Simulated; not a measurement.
I need energies of removing a hydrogen of CH6AlNSe, SMILES NC[Se][AlH2]. Use the program, Python API. Settings (for the species named): r2SCAN, 6-31G* basis, multiplicity 1.

```xyz
10

N    -0.8217    1.2654    0.5616
C    -0.0940    0.2368    1.1572
Se   -0.8000   -1.4945    0.5614
Al    0.4871   -1.4494   -1.5312
H    -0.6474    1.3277   -0.4891
H    -0.5308    2.2314    0.9468
H    -0.1682    0.2957    2.2664
H     1.0253    0.3637    0.8962
H    -0.2628   -0.7782   -2.7683
H     1.8957   -2.0499   -1.5981
```

The script, `ch6alnse.py`:
```python
'''Cost of removing each kind of hydrogen from CH6AlNSe, fragments frozen.'''

import dft as az


def energy(molecule, charge=0, unpaired=0):
    calc = molecule.calculation().basis(gaussian='6-31G*').functional('r2SCAN')
    if charge:
        calc = calc.charge(charge)
    if unpaired:
        calc = calc.spin('collinear', total=unpaired)
    return calc.run().report['free_energy_ev']

GEOMETRY = '''
N    -0.82170    1.26540    0.56160
C    -0.09400    0.23680    1.15720
Se   -0.80000   -1.49450    0.56140
Al    0.48710   -1.44940   -1.53120
H    -0.64740    1.32770   -0.48910
H    -0.53080    2.23140    0.94680
H    -0.16820    0.29570    2.26640
H     1.02530    0.36370    0.89620
H    -0.26280   -0.77820   -2.76830
H     1.89570   -2.04990   -1.59810
'''

def without(molecule, index):
    rest = az.Crystal.molecule()
    for i, site in enumerate(molecule.cartesian_sites):
        if i != index:
            rest = rest.atom(site.symbol, site.position_ang)
    return rest


def main() -> None:
    system = az.Crystal.molecule()
    for line in GEOMETRY.strip().splitlines():
        symbol, *xyz = line.split()
        system = system.atom(symbol, [float(v) for v in xyz])

    whole = energy(system, 0)
    hydrogen = energy(az.Crystal.molecule().atom('H', (0, 0, 0)), 0, 1)
    print(f'E(molecule) = {whole:.5f} eV, E(H) = {hydrogen:.5f} eV')
    for index in [5, 7, 9]:
        radical = energy(without(system, index), 0, 1)
        print(f'H{index}: homolysis {23.060548 * (radical + hydrogen - whole):.1f} kcal/mol')


if __name__ == '__main__':
    main()
```

```console
$ python ch6alnse.py
E(molecule) = -74559.51812 eV, E(H) = -13.55744 eV
H5: homolysis 92.8 kcal/mol
H7: homolysis 88.4 kcal/mol
H9: homolysis 79.1 kcal/mol
```

What to keep in mind:
- Total energies depend on the basis set; only differences at equal settings carry meaning.
- The geometry is a force-field or estimated start, not a minimum of this method, and the basis set is short of its limit. All parts are taken at fixed geometry, without zero-point energy.
- The spin-orbit lowering of heavy atoms is left out.
- Wall time of the script: 38 s on 1 thread of Arm Neoverse V2 (shared host), peak memory 0.28 GiB.
